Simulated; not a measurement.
**CsW2: a trial structure relaxed**

Aim: relax CsW2 from this start, fluorite type (Fm-3m, No. 225), and see where it ends.

Computed with an electronic-structure code (DFT PBE, scalar-relativistic, plane waves, PAW, unless a step's input says otherwise).

## 1. Starting point

The structure is cubic, space group Fm-3m (No. 225). The conventional cell has a = 6.720 Å, b = 6.720 Å, c = 6.720 Å, α = 90.00°, β = 90.00°, γ = 90.00°. Around Cs (site symmetry m-3m) lie 8 W at 2.91 Å. W (site symmetry -43m) is surrounded by 4 Cs at 2.91 Å.

Structure file:

```cif
data_structure
_symmetry_space_group_name_H-M 'P 1'
_symmetry_Int_Tables_number 1
_cell_length_a 4.7515
_cell_length_b 4.7515
_cell_length_c 4.7515
_cell_angle_alpha 60.000
_cell_angle_beta 60.000
_cell_angle_gamma 60.000
_cell_volume 75.85
loop_
_atom_site_label
_atom_site_type_symbol
_atom_site_fract_x
_atom_site_fract_y
_atom_site_fract_z
_atom_site_occupancy
Cs1 Cs 0.00000 0.00000 0.00000 1
W1 W 0.25000 0.25000 0.25000 1
W2 W 0.75000 0.75000 0.75000 1
```

## 2. Quick check of gap, pressure and forces

input.yaml

```yaml
crystal:
  lattice:
    - [0.0, 3.3598047135, 3.3598047135]
    - [3.3598047135, 0.0, 3.3598047135]
    - [3.3598047135, 3.3598047135, 0.0]
  atoms:
    - { symbol: Cs, position: [0.0, 0.0, 0.0] }
    - { symbol: W, position: [0.25, 0.25, 0.25] }
    - { symbol: W, position: [0.75, 0.75, 0.75] }
basis:
  ecutwfc: 420
kpoints:
  mp_grid: { grid: [6, 6, 6] }
hamiltonian:
  xc: pbe
scf:
  occupations: { method: gaussian, width: 0.1 }
  lower_state_search: "off"
output:
  forces: true
  stress: true
  eigenvalues: true
```

The run is started by

```console
dft run input.yaml --threads 1 --pin off --max-ram 2560MiB --backend cpu --events-out ev --progress --plain --runs-dir out
```

Output, shortened:

```text
[...]
SCF converged after 8 iterations
Free energy (F): -26428.732790 eV
[...]
E sigma→0 (E₀):  -26428.717471 eV
Entropy (-TS):   -0.030638 eV (-10.213 meV/atom)
Fermi energy:    13.129893 eV
[...]
--- Forces (eV/Å), atoms counted from 1 ---
  atom   1  Cs    -0.00000000     0.00000000     0.00000000
  atom   2  W     -0.00000000     0.00000000     0.00000000
  atom   3  W      0.00000000    -0.00000000     0.00000000
[...]
--- Stress (GPa, compression-positive) ---
      -10.386378       0.000000       0.000000
        0.000000     -10.386378      -0.000000
       -0.000000       0.000000     -10.386378
  P = ⅓ Tr σ = -10.3864 GPa (-103.864 kbar)
--- Band table (eV; the first three rows and the last of 16) ---
  k-point 0: bands = ["-60.9731", "-60.9625", "-25.2352", "-25.2352", "-25.2352", "-25.1456", "-25.1456", "-25.1456", "-9.1938", "3.3668", "3.3668", "3.3668", "8.9654", "10.4433", "10.4433", "13.6609", "13.6609", "13.6609", "13.7321", "13.7321", "13.7321", "15.6807", "15.6807"]
[...]
```

Run time: 2.6 s. Hardware: 1 thread of Intel Xeon Platinum 8375C at 2.90GHz (Ice Lake), shared host; peak memory 0.4 GiB.

Read-out: pressure -10.4 GPa, largest force 0.00 eV/Å, gap on this mesh none (metal). Stress or forces are large, so a loose relaxation on a coarse mesh comes first.

## 3. A loose first relaxation

Edit input.yaml of step 2 so:

```diff
@@ -12,3 +12,3 @@
 kpoints:
-  mp_grid: { grid: [6, 6, 6] }
+  mp_grid: { grid: [4, 4, 4] }
 hamiltonian:
@@ -22 +22,6 @@
   eigenvalues: true
+relax:
+  adjacent_minimum: "off"
+  f_tol: 0.04
+  max_steps: 70
+  cell: { stress_tol: 0.4 }
```

The run is started by

```console
dft run input.yaml --threads 1 --pin off --max-ram 2560MiB --backend cpu --events-out ev --progress --plain --runs-dir out
```

Output:

```text
Warning: RAYON_NUM_THREADS=1 ignored (pool sized by the plan → 1); use --threads N
Engine: dft, x86_64-unknown-linux-gnu
Pseudopotentials: kind: paw
Pseudopotential: Cs, paw, valence charge 9, recommended cutoff 420 eV (normal), Cs.paw
Pseudopotential: W, paw, valence charge 14, recommended cutoff 420 eV (normal), W.paw
Functional definition: PBE
  parameter kappa = 0.804
  parameter beta = 0.06672455060314922
  exchange = pbe_x(kappa = kappa, mu = beta*pi^2/3)
  correlation = pbe_c(beta = beta)
Crystal: 3 atoms, lattice volume = 75.853 Å³
Basis set: ecut = 420 eV, 1459 PW (Γ), exchange–correlation on 64×64×64 points (8 copies of the dense FFT grid, shifted against one another)
Bands: 23, of which v1, the nominal top of the filled ones, is band 19 counted from 1 (18 counted from 0)
Symmetry: 48 space group operations
Space group: Fm-3m (ITA 225), of the structure as read, at distance tolerance 4.2e-5 Å
k-points: 8 of 64
Non-local potential: Cs, projectors of the file, l = 0: 3, l = 1: 2, l = 2: 2, l = 3: 2
Non-local potential: W, projectors of the file, l = 0: 3, l = 1: 2, l = 2: 2, l = 3: 1
PAW form: soft (Blöchl's): semilocal exchange-correlation on the pseudo side does not see the compensation charge
PAW one-centre angular grid: Cs, 194 points (default); XC on 64 Gauss nodes
PAW one-centre angular grid: W, 590 points (default); XC on 64 Gauss nodes
Initial density: superposition of atomic densities (neutral atoms: chi_scale 0, normalization atom), corrected by the library's trained network
Initial wavefunctions: pseudopotential atomic-orbital guess
Functional: x = pbe(κ = 0.804, μ = 0.2195149727645171), c = pbe(β = 0.06672455060314922)
SCF iter   1: F=—  HF=-26428.722299 eV  |F-HF|=—  |Δ(HF+E_count)|=         —  Δρ=2.08e-2  dr2=2.64e-1  ethr=1.77e-3  ⟨swp⟩=5.4  Hψ=841  notcnv=0
preconditioner: auto → Kerker (q_TF=auto, 2.421 Å⁻¹)  [metal: Δε(μ)=0.047 eV  Ē_g=5.107 eV  σ=0.100 eV  W_gap=0.26  n_scr=14 (ndim 8)  ℏωp=18.6 eV  f_vac=0.008  D(μ)=11.37/eV (n_scr^D=168)]
SCF iter   2: F=—  HF=-26428.693676 eV  |F-HF|=—  |Δ(HF+E_count)|=   2.86e-2  Δρ=1.22e-2  dr2=9.49e-2  ethr=7.14e-4  ⟨swp⟩=1.1  Hψ=249  notcnv=0
SCF iter   3: F=—  HF=-26428.678827 eV  |F-HF|=—  |Δ(HF+E_count)|=   1.48e-2  Δρ=1.34e-3  dr2=1.66e-3  ethr=2.56e-4  ⟨swp⟩=2.0  Hψ=261  notcnv=0
SCF iter   4: F=—  HF=-26428.678586 eV  |F-HF|=—  |Δ(HF+E_count)|=   2.42e-4  Δρ=2.92e-4  dr2=1.37e-4  ethr=4.48e-6  ⟨swp⟩=2.5  Hψ=303  notcnv=0
SCF iter   5: F=—  HF=-26428.678557 eV  |F-HF|=—  |Δ(HF+E_count)|=   2.84e-5  Δρ=1.03e-4  dr2=1.37e-5  ethr=3.70e-7  ⟨swp⟩=2.0  Hψ=257  notcnv=0
SCF iter   6: F=—  HF=-26428.678564 eV  |F-HF|=—  |Δ(HF+E_count)|=   7.16e-6  Δρ=3.16e-5  dr2=1.68e-6  ethr=3.70e-8  ⟨swp⟩=2.0  Hψ=232  notcnv=0  defer=1
SCF iter   7: F=—  HF=-26428.678565 eV  |F-HF|=—  |Δ(HF+E_count)|=   3.80e-7  Δρ=9.59e-6  dr2=1.05e-7  ethr=4.53e-9  ⟨swp⟩=2.1  Hψ=228  notcnv=0  defer=1
SCF iter   8: F=-26428.678565 eV  HF=-26428.678565 eV  |F-HF|=1.75e-9  |Δ(HF+E_count)|=   8.49e-8  Δρ=1.28e-6  dr2=9.37e-10  ethr=2.70e-10  ⟨swp⟩=5.8  Hψ=633  notcnv=0
SCF 1 converged in 8 iterations: F = -26428.678565 eV  dr2 = 9.37e-10
relax step   1: F+E_penalty+E_count = -26428.67856487 eV  Δ(F+E_penalty+E_count) = +0.000e0 eV  max|allowed force component| = 4.163e-17 eV/Å  Δτ_max = 0.0000 Å  P = -10.538 GPa  Ω = 75.853 Å³  (8 SCF iters, dr2 threshold 1.00e-7 eV, accepted)
Crystal: 3 atoms, lattice volume = 65.291 Å³
Basis set: ecut = 420 eV, 1243 PW (Γ), exchange–correlation on 64×64×64 points (8 copies of the dense FFT grid, shifted against one another)
Initial density: handed on by an earlier stage of this run
Initial wavefunctions: those handed on with the density
iter 1 solved again at ethr=3.68e-4 eV; its pass at ethr=3.10e-3 eV (dr2=1.36e-1 eV) is discarded
SCF iter   1: F=—  HF=-26429.183831 eV  |F-HF|=—  |Δ(HF+E_count)|=         —  Δρ=1.12e-2  dr2=1.34e-1  ethr=3.68e-4  ⟨swp⟩=1.0  Hψ=1063  notcnv=0
preconditioner: auto → Kerker (q_TF=auto, 2.482 Å⁻¹)  [metal: Δε(μ)=0.092 eV  Ē_g=5.630 eV  σ=0.100 eV  W_gap=0.48  n_scr=14 (ndim 8)  ℏωp=20.0 eV  f_vac=0.000  D(μ)=8.90/eV (n_scr^D=136)]
SCF iter   2: F=—  HF=-26429.156975 eV  |F-HF|=—  |Δ(HF+E_count)|=   2.69e-2  Δρ=6.68e-3  dr2=4.88e-2  ethr=3.62e-4  ⟨swp⟩=1.0  Hψ=184  notcnv=0
preconditioner: auto → none  [insulator: Δε(μ)=0.096 eV  Ē_g=5.662 eV  σ=0.100 eV  W_gap=0.50  n_scr=14 (ndim 8)  ℏωp=20.0 eV  f_vac=0.000  D(μ)=8.85/eV (n_scr^D=136)  ε∞_Penn≈13.5]
SCF iter   3: F=—  HF=-26429.139296 eV  |F-HF|=—  |Δ(HF+E_count)|=   1.77e-2  Δρ=6.81e-4  dr2=2.54e-4  ethr=1.32e-4  ⟨swp⟩=2.0  Hψ=279  notcnv=0
SCF iter   4: F=—  HF=-26429.139261 eV  |F-HF|=—  |Δ(HF+E_count)|=   3.49e-5  Δρ=2.59e-4  dr2=4.78e-5  ethr=6.86e-7  ⟨swp⟩=2.0  Hψ=321  notcnv=0
SCF iter   5: F=—  HF=-26429.139251 eV  |F-HF|=—  |Δ(HF+E_count)|=   9.57e-6  Δρ=3.60e-5  dr2=9.77e-7  ethr=1.29e-7  ⟨swp⟩=3.0  Hψ=331  notcnv=0
SCF iter   6: F=-26429.139251 eV  HF=-26429.139251 eV  |F-HF|=7.87e-9  |Δ(HF+E_count)|=   7.91e-9  Δρ=4.67e-6  dr2=7.40e-9  ethr=8.11e-10  ⟨swp⟩=6.9  Hψ=819  notcnv=0
SCF 2 converged in 6 iterations: F = -26429.139251 eV  dr2 = 7.40e-9
relax step   2: F+E_penalty+E_count = -26429.13925141 eV  Δ(F+E_penalty+E_count) = -4.607e-1 eV  max|allowed force component| = 2.328e-16 eV/Å  Δτ_max = 0.0000 Å  P = -1.234 GPa  Ω = 65.291 Å³  energy of the carried Pulay correction = +1.390e-3 eV  (6 SCF iters, dr2 threshold 3.00e-7 eV, accepted)
Crystal: 3 atoms, lattice volume = 64.109 Å³
iter 1 solved again at ethr=5.25e-6 eV; its pass at ethr=3.10e-3 eV (dr2=1.94e-3 eV) is discarded
SCF iter   1: F=—  HF=-26429.141518 eV  |F-HF|=—  |Δ(HF+E_count)|=         —  Δρ=1.33e-3  dr2=1.96e-3  ethr=5.25e-6  ⟨swp⟩=2.0  Hψ=924  notcnv=0
preconditioner: auto → none  [insulator: Δε(μ)=0.096 eV  Ē_g=5.790 eV  σ=0.100 eV  W_gap=0.50  n_scr=14 (ndim 8)  ℏωp=20.2 eV  f_vac=0.000  D(μ)=8.99/eV (n_scr^D=136)  ε∞_Penn≈13.2]
SCF iter   2: F=—  HF=-26429.140923 eV  |F-HF|=—  |Δ(HF+E_count)|=   5.95e-4  Δρ=3.89e-4  dr2=9.46e-5  ethr=5.25e-6  ⟨swp⟩=2.0  Hψ=260  notcnv=0
SCF iter   3: F=—  HF=-26429.140872 eV  |F-HF|=—  |Δ(HF+E_count)|=   5.11e-5  Δρ=1.09e-4  dr2=6.50e-6  ethr=2.56e-7  ⟨swp⟩=2.1  Hψ=235  notcnv=0
iter 4 did not close the SCF: its close was put off for the readings that it lacked (scf_convergence_deferred on its scf_iter line)
SCF iter   4: F=-26429.140869 eV  HF=-26429.140869 eV  |F-HF|=5.76e-8  |Δ(HF+E_count)|=   2.71e-6  Δρ=1.48e-5  dr2=1.11e-7  ethr=1.76e-8  ⟨swp⟩=2.0  Hψ=258  notcnv=0
iter 5 did not close the SCF: its close was put off for the readings that it lacked (scf_convergence_deferred on its scf_iter line)
SCF iter   5: F=-26429.140869 eV  HF=-26429.140869 eV  |F-HF|=1.03e-9  |Δ(HF+E_count)|=   1.96e-8  Δρ=4.24e-6  dr2=3.41e-9  ethr=3.00e-10  ⟨swp⟩=2.0  Hψ=302  notcnv=0
SCF iter   6: F=-26429.140869 eV  HF=-26429.140869 eV  |F-HF|=1.82e-11  |Δ(HF+E_count)|=   1.44e-9  Δρ=4.22e-7  dr2=3.75e-11  ethr=9.22e-12  ⟨swp⟩=1.4  Hψ=547  notcnv=0
SCF 3 converged in 6 iterations: F = -26429.140869 eV  dr2 = 3.75e-11
relax step   3: F+E_penalty+E_count = -26429.14086890 eV  Δ(F+E_penalty+E_count) = -1.617e-3 eV  max|allowed force component| = 2.652e-16 eV/Å  Δτ_max = 0.0000 Å  P = +0.872 GPa  Ω = 64.109 Å³  energy of the carried Pulay correction = +1.559e-3 eV  (6 SCF iters, dr2 threshold 3.00e-7 eV, accepted)
Crystal: 3 atoms, lattice volume = 64.593 Å³
iter 1 solved again at ethr=9.08e-7 eV; its pass at ethr=3.10e-3 eV (dr2=3.36e-4 eV) is discarded
SCF iter   1: F=—  HF=-26429.142212 eV  |F-HF|=—  |Δ(HF+E_count)|=         —  Δρ=5.54e-4  dr2=3.48e-4  ethr=9.08e-7  ⟨swp⟩=2.0  Hψ=910  notcnv=0
preconditioner: auto → none  [insulator: Δε(μ)=0.098 eV  Ē_g=5.764 eV  σ=0.100 eV  W_gap=0.51  n_scr=14 (ndim 8)  ℏωp=20.1 eV  f_vac=0.000  D(μ)=8.87/eV (n_scr^D=136)  ε∞_Penn≈13.2]
SCF iter   2: F=—  HF=-26429.142110 eV  |F-HF|=—  |Δ(HF+E_count)|=   1.03e-4  Δρ=1.60e-4  dr2=1.60e-5  ethr=9.08e-7  ⟨swp⟩=2.0  Hψ=260  notcnv=0
SCF iter   3: F=—  HF=-26429.142095 eV  |F-HF|=—  |Δ(HF+E_count)|=   1.44e-5  Δρ=4.55e-5  dr2=1.15e-6  ethr=4.33e-8  ⟨swp⟩=2.1  Hψ=261  notcnv=0
iter 4 did not close the SCF: its close was put off for the readings that it lacked (scf_convergence_deferred on its scf_iter line)
SCF iter   4: F=-26429.142095 eV  HF=-26429.142095 eV  |F-HF|=1.18e-8  |Δ(HF+E_count)|=   4.89e-7  Δρ=6.35e-6  dr2=2.17e-8  ethr=3.10e-9  ⟨swp⟩=2.0  Hψ=258  notcnv=0
iter 5 did not close the SCF: its close was put off for the readings that it lacked (scf_convergence_deferred on its scf_iter line)
SCF iter   5: F=-26429.142095 eV  HF=-26429.142095 eV  |F-HF|=1.96e-10  |Δ(HF+E_count)|=   4.42e-9  Δρ=1.77e-6  dr2=6.13e-10  ethr=5.87e-11  ⟨swp⟩=2.2  Hψ=308  notcnv=0
SCF iter   6: F=-26429.142095 eV  HF=-26429.142095 eV  |F-HF|=1.09e-11  |Δ(HF+E_count)|=  2.80e-10  Δρ=1.83e-7  dr2=7.24e-12  ethr=1.66e-12  ⟨swp⟩=1.0  Hψ=543  notcnv=0
SCF 4 converged in 6 iterations: F = -26429.142095 eV  dr2 = 7.24e-12
relax step   4: F+E_penalty+E_count = -26429.14209471 eV  Δ(F+E_penalty+E_count) = -1.226e-3 eV  max|allowed force component| = 2.359e-16 eV/Å  Δτ_max = 0.0000 Å  P = -0.012 GPa  Ω = 64.593 Å³  energy of the carried Pulay correction = +1.489e-3 eV  (6 SCF iters, dr2 threshold 3.00e-7 eV, accepted)
Initial wavefunctions: pseudopotential atomic-orbital guess (no wavefunctions were taken with the density)
iter 1 solved again at ethr=8.91e-8 eV; its pass at ethr=3.10e-3 eV (dr2=3.30e-5 eV) is discarded
SCF iter   1: F=—  HF=-26429.140703 eV  |F-HF|=—  |Δ(HF+E_count)|=         —  Δρ=2.38e-4  dr2=4.99e-6  ethr=8.91e-8  ⟨swp⟩=3.6  Hψ=1353  notcnv=0
preconditioner: auto → none  [insulator: Δε(μ)=0.098 eV  Ē_g=5.760 eV  σ=0.100 eV  W_gap=0.51  n_scr=14 (ndim 8)  ℏωp=20.1 eV  f_vac=0.000  D(μ)=8.88/eV (n_scr^D=136)  ε∞_Penn≈13.2]
SCF iter   2: F=—  HF=-26429.140701 eV  |F-HF|=—  |Δ(HF+E_count)|=   2.46e-6  Δρ=1.16e-4  dr2=1.10e-6  ethr=1.35e-8  ⟨swp⟩=1.6  Hψ=249  notcnv=0
SCF iter   3: F=—  HF=-26429.140699 eV  |F-HF|=—  |Δ(HF+E_count)|=   1.76e-6  Δρ=7.15e-6  dr2=1.77e-8  ethr=2.97e-9  ⟨swp⟩=2.6  Hψ=328  notcnv=0
iter 4 did not close the SCF: its close was put off for the readings that it lacked (scf_convergence_deferred on its scf_iter line)
SCF iter   4: F=-26429.140699 eV  HF=-26429.140699 eV  |F-HF|=7.57e-10  |Δ(HF+E_count)|=   2.56e-9  Δρ=1.77e-6  dr2=1.26e-9  ethr=4.80e-11  ⟨swp⟩=2.9  Hψ=317  notcnv=0
iter 5 did not close the SCF: its close was put off for the readings that it lacked (scf_convergence_deferred on its scf_iter line)
SCF iter   5: F=-26429.140699 eV  HF=-26429.140699 eV  |F-HF|=2.18e-11  |Δ(HF+E_count)|=  6.91e-11  Δρ=4.72e-7  dr2=6.36e-11  ethr=3.39e-12  ⟨swp⟩=2.5  Hψ=288  notcnv=0
SCF iter   6: F=-26429.140699 eV  HF=-26429.140699 eV  |F-HF|=1.82e-11  |Δ(HF+E_count)|=  2.18e-11  Δρ=7.06e-8  dr2=2.20e-12  ethr=1.00e-12  ⟨swp⟩=2.2  Hψ=531  notcnv=0
SCF 5 converged in 6 iterations: F = -26429.140699 eV  dr2 = 2.20e-12
relax step   5: F+E_penalty+E_count = -26429.14069875 eV  Δ(F+E_penalty+E_count) = +1.396e-3 eV  max|allowed force component| = 2.282e-16 eV/Å  Δτ_max = 0.0000 Å  P = -0.017 GPa  Ω = 64.593 Å³  stress off target by 1.67e-2 GPa  SCF on the basis re-selected at this cell (its energy is not comparable with the rows above)  (6 SCF iters)
basis re-selected at this cell: Δ(F+E_penalty+E_count) = +1.396e-3 eV, ΔP = -0.004 GPa vs the last step (what re-selecting the basis moved, of the pressure what is left beyond the Pulay correction that the steps carried, after the strain that the cell walked since its last selection, with what the two solves' SCF thresholds leave and, on support functions, any second-order correction that the steps lacked; it is no measure of the basis error at this ecutwfc). This SCF's stress stands 1.67e-2 GPa from its target on what of the cell is left free (relax.cell.stress_tol is 4.00e-1 GPa) and its largest allowed force component is 2.28e-16 eV/Å (relax.f_tol is 4.00e-2 eV/Å): within both
SCF converged after 6 iterations
Free energy (F): -26429.140699 eV
Harris-Foulkes:  -26429.140699 eV  (|F-HF|=1.82e-11)
Internal energy: -26429.096318 eV  (E = F + TS)
E sigma→0 (E₀):  -26429.118508 eV
Entropy (-TS):   -0.044381 eV (-14.794 meV/atom)
Fermi energy:    16.054270 eV
--- Per-component energies (eV) ---
  E_band       = -290.998818
  E_kinetic    = 1048.724128
  E_local      = -1948.002242  (includes V_loc(G=0)·N_el)
  E_nonlocal   = 39.957484
  E_hartree    = 722.191491
  E_xc         = -706.794771
  E_vxc        = -603.432316  (∫ρ·V_xc dr)
  E_paw        = -22193.925566  (= ΣΔE_a)
  E_vpaw       = -272.628768  (= ΣTr[D̂ρ^β])
  E_aug_tail   = -0.000122  (compensation charges beyond the density's cutoff)
  E_ewald      = -3391.246719
  E_smearing   = -0.044381  (= −TS)
  E_closure    = 0.000000  (closes the sum)
  Σ components = -26429.140699   (vs F -26429.140699, Δ=0.00e0)
--- Forces (eV/Å), atoms counted from 1 ---
  atom   1  Cs    -0.00000000     0.00000000    -0.00000000
  atom   2  W     -0.00000000    -0.00000000    -0.00000000
  atom   3  W      0.00000000     0.00000000     0.00000000
  max |Σ_I F_I| component: 7.40e-17 eV/Å
--- Stress (GPa, compression-positive) ---
       -0.016745       0.000000       0.000000
        0.000000      -0.016745      -0.000000
        0.000000      -0.000000      -0.016745
  P = ⅓ Tr σ = -0.0167 GPa (-0.167 kbar)
--- Band table (eV; the first three rows and the last of 8) ---
  k-point 0: bands = ["-57.8658", "-57.8414", "-22.2266", "-22.2266", "-22.2266", "-22.0623", "-22.0623", "-22.0623", "-6.8765", "5.5420", "5.5420", "5.5420", "11.8843", "12.6188", "12.6188", "16.6549", "16.6549", "16.6549", "17.0465", "17.0465", "17.0465", "19.1180", "19.1180"]
  k-point 1: bands = ["-57.8622", "-57.8449", "-22.2098", "-22.2040", "-22.2040", "-22.0948", "-22.0876", "-22.0876", "-6.7702", "5.2531", "5.6427", "5.6427", "13.0918", "13.0918", "13.2394", "15.0461", "15.5548", "15.5548", "16.3358", "16.9532", "16.9532", "17.9893", "17.9893"]
  k-point 2: bands = ["-57.8535", "-57.8535", "-22.1697", "-22.1511", "-22.1511", "-22.1503", "-22.1432", "-22.1432", "-6.6637", "5.0688", "5.7474", "5.7474", "13.6329", "14.0837", "14.0837", "14.3520", "14.9385", "14.9385", "15.2989", "15.2989", "16.6145", "18.4384", "18.4384"]
  k-point 7: bands = ["-57.8534", "-57.8534", "-22.2869", "-22.2683", "-22.1496", "-22.1496", "-22.0317", "-22.0298", "-6.5988", "5.2794", "5.2794", "5.9199", "12.9588", "13.1760", "13.1760", "15.1404", "15.1404", "15.3983", "15.6673", "16.7534", "17.8049", "17.8049", "18.9435"]
--- Relaxed structure (4 steps of the walk, 4 accepted, 1 SCFs on fresh bases) ---
  F+E_penalty+E_count = -26429.14069875 eV   max|allowed force component| = 2.282e-16 eV/Å   (the final SCF, on the basis selected at the relaxed cell)
  cell:  # Å, volume = 64.5932 Å³
    - [3.464852982369001e-33, 3.1845813102398037, 3.1845813102398037]
    - [3.1845813102398037, 2.547686016447795e-33, 3.1845813102398037]
    - [3.1845813102398037, 3.1845813102398037, 9.171669659212062e-34]
  atoms:
    - { symbol: Cs, position: [1.4199304344208325e-33, -1.0003602976449542e-33, -8.335672356818682e-34] }
    - { symbol: W, position: [0.25, 0.25, 0.25] }
    - { symbol: W, position: [0.7499999999999999, 0.7499999999999999, 0.7499999999999999] }
```

Run time: 6.3 s. Hardware: 1 thread of Intel Xeon Platinum 8375C at 2.90GHz (Ice Lake), shared host; peak memory 0.39 GiB.

Step by step:

| step | E - E(step 1) (eV/cell) | largest force component (eV/Å) | pressure (GPa) | volume (Å³) |
| --- | --- | --- | --- | --- |
| 1 | 0.0000 | 0.0000 | -10.54 | 75.85 |
| 2 | -0.4607 | 0.0000 | -1.23 | 65.29 |
| 3 | -0.4623 | 0.0000 | 0.87 | 64.11 |
| 4 | -0.4635 | 0.0000 | -0.01 | 64.59 |
| 5 | -0.4621 | 0.0000 | -0.02 | 64.59 |

Step 1 is the start. Step 5 repeats the geometry before it on a plane-wave basis chosen anew for that cell, so its energy need not be comparable with the rows above.

Lengths and angles in the start's conventional setting:

|  | before | after | change |
| --- | --- | --- | --- |
| a (Å) | 6.720 | 6.369 | -5.2 % |
| b (Å) | 6.720 | 6.369 | -5.2 % |
| c (Å) | 6.720 | 6.369 | -5.2 % |
| volume (Å³/atom) | 25.28 | 21.53 | -14.8 % |
| shortest distance (Å) | 2.910 | 2.758 | -5.2 % |
| space group (0.01 Å) | Fm-3m | Fm-3m | same |

The run keeps the 48 symmetry operations of the start, so it could not have lowered the symmetry.

(Part 1 of 3 ends here.)
